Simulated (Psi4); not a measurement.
# C7H12 (SMILES CC1=CCCCC1): MP2/def2-TZVP (density fitting, density fitting for correlation)

What is the vertical ionisation energy of C7H12 at MP2/def2-TZVP (density fitting, density fitting for correlation)? 

The calculation is run with Psi4 1.11.

## Step 1: The structure to begin with

C7H12: 19 atoms, total charge 0, spin state singlet. As SMILES, `CC1=CCCCC1`. Geometry: relaxed at PBE0-D4/def2-TZVP. This is one conformer, not always the lowest.

Some bond lengths: C1–C2 1.494 Å, C2–C3 1.332 Å, C3–C4 1.497 Å, C4–C5 1.522 Å, C5–C6 1.520 Å, C2–C7 1.502 Å, C6–C7 1.521 Å, C1–H8 1.096 Å, C1–H9 1.091 Å, C1–H10 1.096 Å, C3–H11 1.088 Å, C4–H12 1.099 Å, C4–H13 1.096 Å, C5–H14 1.096 Å, C5–H15 1.094 Å, C6–H16 1.096 Å. Some angles: C1–C2–C3 122.3°, C1–C2–C7 116.0°, C3–C2–C7 121.7°, C2–C3–C4 124.4°, C3–C4–C5 112.1°, C4–C5–C6 110.5°, C5–C6–C7 110.6°, C2–C7–C6 113.0°, C2–C1–H8 111.0°, C2–C1–H9 111.7°.

## Step 2: The energy at MP2/def2-TZVP (density fitting, density fitting for correlation)

job.dat reads:

```
memory 2.2 GB

molecule molecule1 {
  C      2.402680     0.625250    -0.133290
  C      0.940420     0.322710    -0.091990
  C      0.017740     1.223720    -0.425240
  C     -1.458270     0.984660    -0.361440
  C     -1.802250    -0.263110     0.438660
  C     -0.884260    -1.411110     0.053080
  C      0.565650    -1.062300     0.352940
  H      2.922180    -0.039170    -0.832490
  H      2.593740     1.656770    -0.433720
  H      2.862630     0.464160     0.848250
  H      0.344390     2.205120    -0.762410
  H     -1.860190     0.899370    -1.380690
  H     -1.951910     1.860920     0.072890
  H     -1.681040    -0.051690     1.507530
  H     -2.850440    -0.535050     0.286710
  H     -0.993040    -1.611650    -1.019180
  H     -1.167500    -2.329160     0.575450
  H      0.762710    -1.153860     1.430410
  H      1.236750    -1.785550    -0.125440
  symmetry c1
}

set reference rhf
set puream true
set e_convergence 1e-09
set d_convergence 1e-08
set scf_type df
set num_frozen_docc 7

energy("mp2/def2-TZVP")
```

On the command line:

```bash
$ psi4 -n 1 job.dat job.out
```

job.out, cut to the lines that bear on the results:

```text
[...]
  Running in c1 symmetry.
[...]
  Nuclear repulsion =  308.008287409992363
[...]
  Multiplicity = 1
[...]
  Nalpha       = 27
  Nbeta        = 27
[...]
    Number of basis functions: 289
[...]
   @DF-RHF iter   1:  -271.86685045588968    1.66990e-01   2.29265e-03 DIIS/ADIIS
[...]
   @DF-RHF iter  12:  -272.15283265811331   -3.04112e-11   3.19501e-09 DIIS
[...]
    Orbital Energies [Eh]
    ---------------------
    Doubly Occupied:
       1A    -11.220406     2A    -11.215947     3A    -11.214405
       4A    -11.212535     5A    -11.212210     6A    -11.211194
       7A    -11.207287     8A     -1.126554     9A     -1.034704
      10A     -1.001202    11A     -0.921537    12A     -0.842608
      13A     -0.800285    14A     -0.688325    15A     -0.645780
      16A     -0.610085    17A     -0.588469    18A     -0.585298
      19A     -0.559850    20A     -0.544665    21A     -0.519397
      22A     -0.512912    23A     -0.505196    24A     -0.461296
      25A     -0.448027    26A     -0.432849    27A     -0.329067
[...]
  @DF-RHF Final Energy:  -272.15283265811331
   => Energetics <=
    Nuclear Repulsion Energy =            308.0082874099923629
    One-Electron Energy =                -977.0180601947336072
    Two-Electron Energy =                 396.8569401266279328
    Total Energy =                       -272.1528326581133115
[...]
 Multipole Moments:
 ------------------------------------------------------------------------------------
     Multipole            Electronic (a.u.)      Nuclear  (a.u.)        Total (a.u.)
 ------------------------------------------------------------------------------------
 L = 1.  Multiply by 2.5417464519 to convert [e a0] to [Debye]
 Dipole X            :         -0.4942462            0.4855374           -0.0087088
 Dipole Y            :          0.8340354           -0.9337871           -0.0997517
 Dipole Z            :         -0.3348607            0.3721079            0.0372472
 Magnitude           :                                                    0.1068344
[...]
```

Run time: 13 s. Hardware: 1 thread of Intel Xeon Platinum 8223CL at 3.00GHz (Skylake/Cascade Lake), shared host; peak memory 0.86 GiB.

## Step 3: The doublet cation at the same level

run.py reads:

```python
import numpy as np
from ase.calculators.psi4 import Psi4
from ase import Atoms

a = Atoms(['C', 'C', 'C', 'C', 'C', 'C', 'C', 'H', 'H', 'H', 'H', 'H', 'H', 'H', 'H', 'H', 'H', 'H', 'H'], positions=[
    [2.402680, 0.625250, -0.133290],
    [0.940420, 0.322710, -0.091990],
    [0.017740, 1.223720, -0.425240],
    [-1.458270, 0.984660, -0.361440],
    [-1.802250, -0.263110, 0.438660],
    [-0.884260, -1.411110, 0.053080],
    [0.565650, -1.062300, 0.352940],
    [2.922180, -0.039170, -0.832490],
    [2.593740, 1.656770, -0.433720],
    [2.862630, 0.464160, 0.848250],
    [0.344390, 2.205120, -0.762410],
    [-1.860190, 0.899370, -1.380690],
    [-1.951910, 1.860920, 0.072890],
    [-1.681040, -0.051690, 1.507530],
    [-2.850440, -0.535050, 0.286710],
    [-0.993040, -1.611650, -1.019180],
    [-1.167500, -2.329160, 0.575450],
    [0.762710, -1.153860, 1.430410],
    [1.236750, -1.785550, -0.125440],
])
calc = Psi4(atoms=a, method='mp2', basis='def2-TZVP', memory='2200MB', num_threads=1, charge=1, multiplicity=2, label='psi4-calc', reference='uhf')
calc.psi4.set_options({'puream': True, 'e_convergence': 1e-09, 'd_convergence': 1e-08, 'scf_type': 'df', 'num_frozen_docc': 7, 'maxiter': 100})
a.calc = calc

print(f'energy: {a.get_potential_energy():.6f} eV')
```

On the command line:

```bash
$ python run.py
```

psi4-calc.dat, cut to the lines that bear on the results:

```text
[...]
  Running in c1 symmetry.
[...]
  Nuclear repulsion =  308.008287409992363
[...]
  Multiplicity = 2
[...]
  Nalpha       = 27
  Nbeta        = 26
[...]
    Number of basis functions: 289
[...]
   @DF-UHF iter   1:  -271.64425413476857    3.89586e-01   1.92454e-03 DIIS/ADIIS
[...]
   @DF-UHF iter  15:  -271.88253200320048   -6.19593e-11   7.87571e-09 DIIS
[...]
   @S^2 Observed:                7.567704284E-01
[...]
    Orbital Energies [Eh]
    ---------------------
    Alpha Occupied:
       1A    -11.513428     2A    -11.500314     3A    -11.413063
       4A    -11.412045     5A    -11.411920     6A    -11.381561
       7A    -11.380773     8A     -1.385266     9A     -1.242837
      10A     -1.218605    11A     -1.134177    12A     -1.057790
      13A     -0.999747    14A     -0.906444    15A     -0.859956
      16A     -0.821837    17A     -0.808776    18A     -0.781358
      19A     -0.760784    20A     -0.751755    21A     -0.728731
      22A     -0.711493    23A     -0.708811    24A     -0.636330
      25A     -0.635260    26A     -0.630345    27A     -0.615424
    Alpha Virtual:
[...]
  @DF-UHF Final Energy:  -271.88253200320048
   => Energetics <=
    Nuclear Repulsion Energy =            308.0082874099923629
    One-Electron Energy =                -965.8102337338920051
    Two-Electron Energy =                 385.9194143206991612
    Total Energy =                       -271.8825320032004811
  UHF NO Occupations:
  HONO-2 :   25  A 1.9993735
  HONO-1 :   26  A 1.9987354
  HONO-0 :   27  A 1.0000000
  LUNO+0 :   28  A 0.0012646
  LUNO+1 :   29  A 0.0006265
[...]
 Multipole Moments:
 ------------------------------------------------------------------------------------
     Multipole            Electronic (a.u.)      Nuclear  (a.u.)        Total (a.u.)
 ------------------------------------------------------------------------------------
 L = 1.  Multiply by 2.5417464519 to convert [e a0] to [Debye]
 Dipole X            :          0.2043889            0.4855374            0.6899263
 Dipole Y            :          1.5757597           -0.9337871            0.6419726
 Dipole Z            :         -0.5724257            0.3721079           -0.2003178
 Magnitude           :                                                    0.9634596
[...]
```

The script printed:

```text
energy: -7427.953709 eV
```

It took 19 s on 1 thread of Intel Xeon Platinum 8223CL at 3.00GHz (Skylake/Cascade Lake), shared host; peak memory 0.9 GiB.

## Step 4: What came out

Level: MP2/def2-TZVP (density fitting, density fitting for correlation), 7 core orbitals frozen.

| quantity | value |
| --- | --- |
| singlet C7H12: total energy | -273.30203 Eh |
| singlet C7H12: HOMO energy (Hartree–Fock orbitals) | -8.95 eV |
| singlet C7H12: LUMO energy (Hartree–Fock orbitals) | 3.61 eV |
| singlet C7H12: HOMO–LUMO gap (Hartree–Fock orbitals) | 12.57 eV |
| singlet C7H12: correlation energy (7 core orbitals frozen) | -1149.2 mEh |
| doublet cation: total energy | -272.97227 Eh |
| doublet cation: HOMO energy (Hartree–Fock orbitals) (highest over α and β) | -16.75 eV |
| doublet cation: LUMO energy (Hartree–Fock orbitals) (lowest over α and β) | -5.82 eV |
| doublet cation: correlation energy (7 core orbitals frozen) | -1089.7 mEh |
| doublet cation: ⟨S²⟩ of the reference determinant | 0.757 |
| vertical ionisation energy (to the doublet cation) | 8.973 eV |

In words: The vertical ionisation energy comes to 8.97 eV (866 kJ/mol).
